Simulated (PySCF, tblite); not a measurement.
# C4H2ClS2−: diradical character, part 2 of 4

tblite 0.8.0 and PySCF 2.14.0. Atoms count from 0.

### 8 Diradical character (C4H2ClS2− (triplet)): r2SCAN/def2-SVP, geometry of multiplicity 1

The job: settings as JSON, then the geometry in Å.

```
{"job": {"kind": "bs", "xc": "r2SCAN", "basis": "def2-SVP", "rks": true, "grid": 2}, "charge": -1, "high_spin_multiplicity": 3}
S     -2.692842     1.191299    -0.913684
C     -1.195140     0.610506    -0.372920
C     -0.659517    -0.678662    -0.321755
C      0.655379    -0.772895     0.208904
C      1.169289     0.440389     0.580875
Cl     2.737172     0.733858     1.269605
S      0.039320     1.727582     0.282620
H     -1.239519    -1.533696    -0.673599
H      1.212978    -1.706395     0.316797
```

Method: r2SCAN/def2-SVP high-spin, broken-symmetry and restricted single points, gas phase.

Log:

```text
high-spin state, multiplicity 3
final grid: 90816 points
cycle   1  E = -1409.4722171632  dE = -3.250e-02  |g| = 1.195e-01  |ddm| = 8.033e-01
cycle   2  E = -1409.4233232829  dE =  4.889e-02  |g| = 2.972e-01  |ddm| = 6.403e-01
cycle   3  E = -1409.4810960099  dE = -5.777e-02  |g| = 5.304e-02  |ddm| = 5.664e-01
cycle   4  E = -1409.4827111255  dE = -1.615e-03  |g| = 2.438e-02  |ddm| = 1.009e-01
cycle   5  E = -1409.4831735729  dE = -4.624e-04  |g| = 1.775e-02  |ddm| = 8.280e-02
cycle   6  E = -1409.4834682543  dE = -2.947e-04  |g| = 6.568e-03  |ddm| = 4.377e-02
cycle   7  E = -1409.4835463071  dE = -7.805e-05  |g| = 3.702e-03  |ddm| = 3.359e-02
cycle   8  E = -1409.4835696849  dE = -2.338e-05  |g| = 1.685e-03  |ddm| = 1.993e-02
cycle   9  E = -1409.4835738354  dE = -4.150e-06  |g| = 7.439e-04  |ddm| = 9.354e-03
cycle  10  E = -1409.4835746771  dE = -8.417e-07  |g| = 3.497e-04  |ddm| = 3.622e-03
cycle  11  E = -1409.4835747907  dE = -1.136e-07  |g| = 1.867e-04  |ddm| = 1.649e-03
cycle  12  E = -1409.4835748095  dE = -1.882e-08  |g| = 7.070e-05  |ddm| = 3.525e-04
cycle  13  E = -1409.4835748080  dE =  1.551e-09  |g| = 8.573e-05  |ddm| = 2.376e-04
converged SCF energy = -1409.4835748080

broken-symmetry state, M_S = 0, start: spins of the second site flipped
final grid: 90816 points
cycle   1  E = -1409.5627505759  dE = -8.801e-02  |g| = 1.330e-01  |ddm| = 1.349e+00
cycle   2  E = -1409.4782857182  dE =  8.446e-02  |g| = 3.649e-01  |ddm| = 9.580e-01
cycle   3  E = -1409.5757836917  dE = -9.750e-02  |g| = 6.458e-02  |ddm| = 7.556e-01
cycle   4  E = -1409.5781179780  dE = -2.334e-03  |g| = 2.931e-02  |ddm| = 1.187e-01
cycle   5  E = -1409.5787608314  dE = -6.429e-04  |g| = 1.685e-02  |ddm| = 7.014e-02
cycle   6  E = -1409.5790137278  dE = -2.529e-04  |g| = 7.282e-03  |ddm| = 3.720e-02
cycle   7  E = -1409.5791312721  dE = -1.175e-04  |g| = 5.693e-03  |ddm| = 3.760e-02
cycle   8  E = -1409.5791685002  dE = -3.723e-05  |g| = 3.491e-03  |ddm| = 2.161e-02
cycle   9  E = -1409.5791798934  dE = -1.139e-05  |g| = 7.438e-04  |ddm| = 9.315e-03
cycle  10  E = -1409.5791806187  dE = -7.253e-07  |g| = 4.281e-04  |ddm| = 2.807e-03
cycle  11  E = -1409.5791806905  dE = -7.186e-08  |g| = 2.943e-04  |ddm| = 1.186e-03
cycle  12  E = -1409.5791806865  dE =  4.067e-09  |g| = 3.165e-04  |ddm| = 1.223e-03
cycle  13  E = -1409.5791807638  dE = -7.734e-08  |g| = 6.846e-05  |ddm| = 6.643e-04
cycle  14  E = -1409.5791807667  dE = -2.917e-09  |g| = 2.820e-05  |ddm| = 1.283e-04
converged SCF energy = -1409.5791807667

<S^2> high spin = 2.0092, broken symmetry = 0.0000
E(HS) - E(BS) = 20983.08 cm-1
J_noodleman = -20983.08 cm-1
J_unprojected = -10491.54 cm-1
J_yamaguchi = -10443.44 cm-1

restricted closed-shell singlet
final grid: 90816 points
cycle   1  E = -1409.4644598446  dE =  1.002e-01  |g| = 5.546e-01  |ddm| = 1.387e+00
cycle   2  E = -1409.1670493500  dE =  2.974e-01  |g| = 1.093e+00  |ddm| = 2.892e+00
cycle   3  E = -1409.5613777384  dE = -3.943e-01  |g| = 2.378e-01  |ddm| = 1.812e+00
cycle   4  E = -1409.5721631178  dE = -1.079e-02  |g| = 1.542e-01  |ddm| = 4.987e-01
cycle   5  E = -1409.5785469550  dE = -6.384e-03  |g| = 4.318e-02  |ddm| = 2.684e-01
cycle   6  E = -1409.5791653667  dE = -6.184e-04  |g| = 7.400e-03  |ddm| = 8.177e-02
cycle   7  E = -1409.5791783662  dE = -1.300e-05  |g| = 2.704e-03  |ddm| = 1.304e-02
cycle   8  E = -1409.5791806574  dE = -2.291e-06  |g| = 6.230e-04  |ddm| = 5.377e-03
cycle   9  E = -1409.5791807389  dE = -8.150e-08  |g| = 3.048e-04  |ddm| = 1.081e-03
cycle  10  E = -1409.5791807645  dE = -2.558e-08  |g| = 9.741e-05  |ddm| = 5.110e-04
cycle  11  E = -1409.5791807670  dE = -2.486e-09  |g| = 3.521e-05  |ddm| = 1.656e-04
converged SCF energy = -1409.5791807670
```

Wall time 1.9 min (1 thread of AMD EPYC, shared host); peak memory 0.52 GiB.

The broken-symmetry state collapsed to a closed shell, so its J has no meaning.

In short:

```tsv
quantity	value
closed shell less high spin	-60.0 kcal/mol
```

### 9 Diradical character (C4H2ClS2− (triplet)): BP86/def2-SVP, geometry of multiplicity 1

The job, as its differences from that of step 8:

```diff
@@ -1,2 +1,2 @@
-{"job": {"kind": "bs", "xc": "r2SCAN", "basis": "def2-SVP", "rks": true, "grid": 2}, "charge": -1, "high_spin_multiplicity": 3}
+{"job": {"kind": "bs", "xc": "BP86", "basis": "def2-SVP", "rks": true, "grid": 1}, "charge": -1, "high_spin_multiplicity": 3}
 S     -2.692842     1.191299    -0.913684
```

With the program's defaults for keys left out, this is: BP86/def2-SVP high-spin, broken-symmetry and restricted single points, gas phase.

Log:

```text
high-spin state, multiplicity 3
final grid: 44616 points
cycle   1  E = -1409.7514223481  dE = -3.980e-02  |g| = 1.887e-01  |ddm| = 1.114e+00
cycle   2  E = -1409.5673083089  dE =  1.841e-01  |g| = 5.501e-01  |ddm| = 1.162e+00
cycle   3  E = -1409.7688081752  dE = -2.015e-01  |g| = 1.044e-01  |ddm| = 1.009e+00
cycle   4  E = -1409.7744981396  dE = -5.690e-03  |g| = 4.363e-02  |ddm| = 2.247e-01
cycle   5  E = -1409.7753388657  dE = -8.407e-04  |g| = 2.591e-02  |ddm| = 1.125e-01
cycle   6  E = -1409.7756980970  dE = -3.592e-04  |g| = 6.863e-03  |ddm| = 3.949e-02
cycle   7  E = -1409.7757327713  dE = -3.467e-05  |g| = 3.208e-03  |ddm| = 1.878e-02
cycle   8  E = -1409.7757415742  dE = -8.803e-06  |g| = 1.502e-03  |ddm| = 9.584e-03
cycle   9  E = -1409.7757437622  dE = -2.188e-06  |g| = 4.247e-04  |ddm| = 5.195e-03
cycle  10  E = -1409.7757438944  dE = -1.322e-07  |g| = 1.659e-04  |ddm| = 1.043e-03
cycle  11  E = -1409.7757439003  dE = -5.816e-09  |g| = 1.550e-04  |ddm| = 4.952e-04
cycle  12  E = -1409.7757439171  dE = -1.686e-08  |g| = 3.746e-05  |ddm| = 3.106e-04
cycle  13  E = -1409.7757439177  dE = -6.130e-10  |g| = 2.433e-05  |ddm| = 8.421e-05
converged SCF energy = -1409.7757439177

broken-symmetry state, M_S = 0, start: spins of the second site flipped
final grid: 44616 points
cycle   1  E = -1409.8548964633  dE = -8.482e-02  |g| = 1.447e-01  |ddm| = 1.423e+00
cycle   2  E = -1409.6583286726  dE =  1.966e-01  |g| = 5.379e-01  |ddm| = 1.271e+00
cycle   3  E = -1409.8691253602  dE = -2.108e-01  |g| = 7.772e-02  |ddm| = 1.043e+00
cycle   4  E = -1409.8717978044  dE = -2.672e-03  |g| = 4.014e-02  |ddm| = 1.478e-01
cycle   5  E = -1409.8726375713  dE = -8.398e-04  |g| = 1.867e-02  |ddm| = 7.079e-02
cycle   6  E = -1409.8728397936  dE = -2.022e-04  |g| = 5.343e-03  |ddm| = 3.154e-02
cycle   7  E = -1409.8728616050  dE = -2.181e-05  |g| = 4.480e-03  |ddm| = 1.708e-02
cycle   8  E = -1409.8728752835  dE = -1.368e-05  |g| = 2.358e-03  |ddm| = 1.121e-02
cycle   9  E = -1409.8728793457  dE = -4.062e-06  |g| = 4.749e-04  |ddm| = 4.697e-03
cycle  10  E = -1409.8728794831  dE = -1.374e-07  |g| = 2.016e-04  |ddm| = 1.207e-03
cycle  11  E = -1409.8728794999  dE = -1.685e-08  |g| = 1.038e-04  |ddm| = 5.451e-04
cycle  12  E = -1409.8728795086  dE = -8.657e-09  |g| = 4.335e-05  |ddm| = 3.157e-04
converged SCF energy = -1409.8728795086

<S^2> high spin = 2.0036, broken symmetry = 0.0000
E(HS) - E(BS) = 21318.80 cm-1
J_noodleman = -21318.80 cm-1
J_unprojected = -10659.40 cm-1
J_yamaguchi = -10640.03 cm-1

restricted closed-shell singlet
final grid: 44616 points
cycle   1  E = -1409.6241064436  dE =  2.317e-01  |g| = 8.195e-01  |ddm| = 1.890e+00
cycle   2  E = -1408.8477326319  dE =  7.764e-01  |g| = 1.728e+00  |ddm| = 4.206e+00
cycle   3  E = -1409.8119815581  dE = -9.642e-01  |g| = 4.289e-01  |ddm| = 2.843e+00
cycle   4  E = -1409.8346018538  dE = -2.262e-02  |g| = 3.635e-01  |ddm| = 1.021e+00
cycle   5  E = -1409.8707226693  dE = -3.612e-02  |g| = 7.800e-02  |ddm| = 5.767e-01
cycle   6  E = -1409.8727582236  dE = -2.036e-03  |g| = 2.065e-02  |ddm| = 1.670e-01
cycle   7  E = -1409.8728604847  dE = -1.023e-04  |g| = 7.813e-03  |ddm| = 3.454e-02
cycle   8  E = -1409.8728777580  dE = -1.727e-05  |g| = 2.388e-03  |ddm| = 1.575e-02
cycle   9  E = -1409.8728790382  dE = -1.280e-06  |g| = 1.200e-03  |ddm| = 3.978e-03
cycle  10  E = -1409.8728794813  dE = -4.431e-07  |g| = 2.914e-04  |ddm| = 1.968e-03
cycle  11  E = -1409.8728795076  dE = -2.634e-08  |g| = 8.780e-05  |ddm| = 5.596e-04
cycle  12  E = -1409.8728795042  dE =  3.439e-09  |g| = 1.330e-04  |ddm| = 3.696e-04
cycle  13  E = -1409.8728795100  dE = -5.831e-09  |g| = 1.633e-05  |ddm| = 2.252e-04
converged SCF energy = -1409.8728795100
```

Wall time 64 s (1 thread of AMD EPYC, shared host); peak memory 0.52 GiB.

The broken-symmetry state collapsed to a closed shell, so its J has no meaning.

Key values:

```tsv
quantity	value
closed shell less high spin	-61.0 kcal/mol
```

### 10 Diradical character (C₄H₂ClS₂− (triplet)): CASSCF and SC-NEVPT2/def2-SVPD (2,2), geometry of multiplicity 1

The job, as its differences from that of step 9:

```diff
@@ -1,2 +1,2 @@
-{"job": {"kind": "bs", "xc": "BP86", "basis": "def2-SVP", "rks": true, "grid": 1}, "charge": -1, "high_spin_multiplicity": 3}
+{"job": {"kind": "cas", "basis": "def2-SVPD", "active": "natural", "max": 8, "x2c": false, "xc": "PBE", "orbitals": "high"}, "charge": -1, "high_spin_multiplicity": 3}
 S     -2.692842     1.191299    -0.913684
```

Level: CASSCF and SC-NEVPT2/def2-SVPD spin states, gas phase.

Log:

```text
start orbitals: natural orbitals of the high-spin PBE determinant (converged)
active space: 2 electrons in 2 orbitals, 37 closed; orbitals optimised for multiplicities 3
macro   0  E = -1406.5610379744  dE =  0.000e+00  |g| = 1.195e+00
macro   1  E = -1406.6153366529  dE = -5.430e-02  |g| = 2.024e-01
macro   2  E = -1406.6205007936  dE = -5.164e-03  |g| = 1.607e-01
macro   3  E = -1406.6220962531  dE = -1.595e-03  |g| = 5.058e-02
macro   4  E = -1406.6225147386  dE = -4.185e-04  |g| = 2.441e-02
macro   5  E = -1406.6227655971  dE = -2.509e-04  |g| = 2.457e-02
macro   6  E = -1406.6228691805  dE = -1.036e-04  |g| = 1.430e-02
macro   7  E = -1406.6229811043  dE = -1.119e-04  |g| = 1.113e-02
macro   8  E = -1406.6230525438  dE = -7.144e-05  |g| = 1.352e-02
macro   9  E = -1406.6230964268  dE = -4.388e-05  |g| = 8.723e-03
macro  10  E = -1406.6231125339  dE = -1.611e-05  |g| = 4.186e-03
macro  11  E = -1406.6231204571  dE = -7.923e-06  |g| = 3.923e-03
macro  12  E = -1406.6231254953  dE = -5.038e-06  |g| = 3.442e-03
macro  13  E = -1406.6231283943  dE = -2.899e-06  |g| = 1.695e-03
macro  14  E = -1406.6231293069  dE = -9.125e-07  |g| = 8.129e-04
macro  15  E = -1406.6231294410  dE = -1.341e-07  |g| = 3.933e-04
macro  16  E = -1406.6231294996  dE = -5.859e-08  |g| = 2.256e-04
CASSCF converged, mean energy = -1406.6231294996
2S+1 = 3  root 0  E(CAS) = -1406.62312950  E(NEVPT2) = -1407.59247496  occupations 1.000 1.000
2S+1 = 1  root 0  E(CAS) = -1406.70064185  E(NEVPT2) = -1407.69176811  occupations 1.877 0.123
2S+1 = 1  root 1  E(CAS) = -1406.46105587  E(NEVPT2) = -1407.63200858  occupations 1.164 0.836
2S+1 = 1  root 2  E(CAS) = -1406.36007522  E(NEVPT2) = -1407.57457036  occupations 1.885 0.115
D(spin-spin) = 0.0528 cm-1, E/D = 0.177
D(spin-orbit) = 0.0000 cm-1, D(total) = 0.0528 cm-1, E/D = 0.177
```

Run time: 80 s. Hardware: 1 thread of AMD EPYC, shared host; peak memory 0.71 GiB.

J and the spin gap of this run are not to be taken as properties: the orbitals were optimised for multiplicity 3 alone, so the other state lies too high.

### 11 Diradical character (C4H2ClS2− (triplet)): CASSCF and SC-NEVPT2/def2-SVP (4,4), geometry of multiplicity 1

The job, as its differences from that of step 10:

```diff
@@ -1,2 +1,2 @@
-{"job": {"kind": "cas", "basis": "def2-SVPD", "active": "natural", "max": 8, "x2c": false, "xc": "PBE", "orbitals": "high"}, "charge": -1, "high_spin_multiplicity": 3}
+{"job": {"kind": "cas", "basis": "def2-SVP", "active": "natural", "orbitals": "high", "max": 6, "thr": 0.02}, "charge": -1, "high_spin_multiplicity": 3}
 S     -2.692842     1.191299    -0.913684
```

Level: CASSCF and SC-NEVPT2/def2-SVP spin states, gas phase.

Log:

```text
start orbitals: natural orbitals of the high-spin HF determinant (converged)
active space: 4 electrons in 4 orbitals, 36 closed; orbitals optimised for multiplicities 3
macro   0  E = -1406.6036437878  dE =  0.000e+00  |g| = 6.625e-02
macro   1  E = -1406.6056727447  dE = -2.029e-03  |g| = 2.783e-02
macro   2  E = -1406.6062046272  dE = -5.319e-04  |g| = 2.233e-02
macro   3  E = -1406.6063519877  dE = -1.474e-04  |g| = 1.116e-02
macro   4  E = -1406.6064878790  dE = -1.359e-04  |g| = 1.038e-02
macro   5  E = -1406.6065690027  dE = -8.112e-05  |g| = 1.040e-02
macro   6  E = -1406.6066515370  dE = -8.253e-05  |g| = 6.970e-03
macro   7  E = -1406.6066762233  dE = -2.469e-05  |g| = 3.509e-03
macro   8  E = -1406.6066813716  dE = -5.148e-06  |g| = 1.643e-03
macro   9  E = -1406.6066819213  dE = -5.497e-07  |g| = 6.369e-04
macro  10  E = -1406.6066820003  dE = -7.907e-08  |g| = 1.719e-04
CASSCF converged, mean energy = -1406.6066820003
2S+1 = 3  root 0  E(CAS) = -1406.60668200  E(NEVPT2) = -1407.48459769  occupations 1.911 1.030 0.971 0.089
2S+1 = 3  root 1  E(CAS) = -1406.51182326  E(NEVPT2) = -1407.40133534  occupations 1.515 1.402 0.596 0.488
2S+1 = 1  root 0  E(CAS) = -1406.70388403  E(NEVPT2) = -1407.59498475  occupations 1.946 1.891 0.108 0.055
2S+1 = 1  root 1  E(CAS) = -1406.49385636  E(NEVPT2) = -1407.40895487  occupations 1.771 1.230 0.766 0.233
2S+1 = 1  root 2  E(CAS) = -1406.45580448  E(NEVPT2) = -1407.42460520  occupations 1.922 1.562 0.429 0.087
D(spin-spin) = 0.0818 cm-1, E/D = 0.203
D(spin-orbit) = -0.0000 cm-1, D(total) = 0.0818 cm-1, E/D = 0.203
```

Wall time 18 s (1 thread of AMD EPYC, shared host); peak memory 0.62 GiB.

J and the spin gap of this run are not to be taken as properties: the orbitals were optimised for multiplicity 3 alone, so the other state lies too high.

### 12 Diradical character (C4H2ClS2− (triplet)): HF/def2-SVP, other SCF options, geometry of multiplicity 1

The job, as its differences from that of step 11:

```diff
@@ -1,2 +1,2 @@
-{"job": {"kind": "cas", "basis": "def2-SVP", "active": "natural", "orbitals": "high", "max": 6, "thr": 0.02}, "charge": -1, "high_spin_multiplicity": 3}
+{"job": {"kind": "bs", "xc": "HF", "basis": "def2-SVP", "rks": true, "grid": 1, "scf": {"conv": 0.01, "max_cycle": 86}}, "charge": -1, "high_spin_multiplicity": 3}
 S     -2.692842     1.191299    -0.913684
```

Method: HF/def2-SVP high-spin, broken-symmetry and restricted single points, gas phase.

Log:

```text
high-spin state, multiplicity 3
final grid: 44616 points
cycle   1  E = -1406.4391765752  dE =  1.784e+00  |g| = 4.297e-01  |ddm| = 2.914e+00
cycle   2  E = -1406.5303302386  dE = -9.115e-02  |g| = 3.098e-01  |ddm| = 1.028e+00
cycle   3  E = -1406.5829865833  dE = -5.266e-02  |g| = 6.653e-02  |ddm| = 4.931e-01
cycle   4  E = -1406.5894382237  dE = -6.452e-03  |g| = 2.887e-02  |ddm| = 1.855e-01
converged SCF energy = -1406.5894382237

broken-symmetry state, M_S = 0, start: spins of the second site flipped
final grid: 44616 points
cycle   1  E = -1406.6398375114  dE = -6.959e-02  |g| = 7.953e-02  |ddm| = 5.660e-01
cycle   2  E = -1406.6582704508  dE = -1.843e-02  |g| = 4.949e-02  |ddm| = 2.743e-01
cycle   3  E = -1406.6691444180  dE = -1.087e-02  |g| = 3.582e-02  |ddm| = 2.373e-01
cycle   4  E = -1406.6738100468  dE = -4.666e-03  |g| = 2.084e-02  |ddm| = 1.648e-01
converged SCF energy = -1406.6738100468

<S^2> high spin = 2.0238, broken symmetry = 0.4402
E(HS) - E(BS) = 18517.47 cm-1
J_noodleman = -18517.47 cm-1
J_unprojected = -9258.74 cm-1
J_yamaguchi = -11693.06 cm-1

restricted closed-shell singlet
final grid: 44616 points
cycle   1  E = -1406.6699691022  dE = -2.102e-02  |g| = 9.703e-02  |ddm| = 4.546e-01
cycle   2  E = -1406.6740036957  dE = -4.035e-03  |g| = 7.598e-02  |ddm| = 2.340e-01
converged SCF energy = -1406.6740036957
```

It took 6.5 s on 1 thread of AMD EPYC, shared host; peak memory 0.54 GiB.

Diagnosis: the input is at fault (SCF threshold too loose), so its values are no properties of the molecule.

(Part 2 of 4 ends here.)
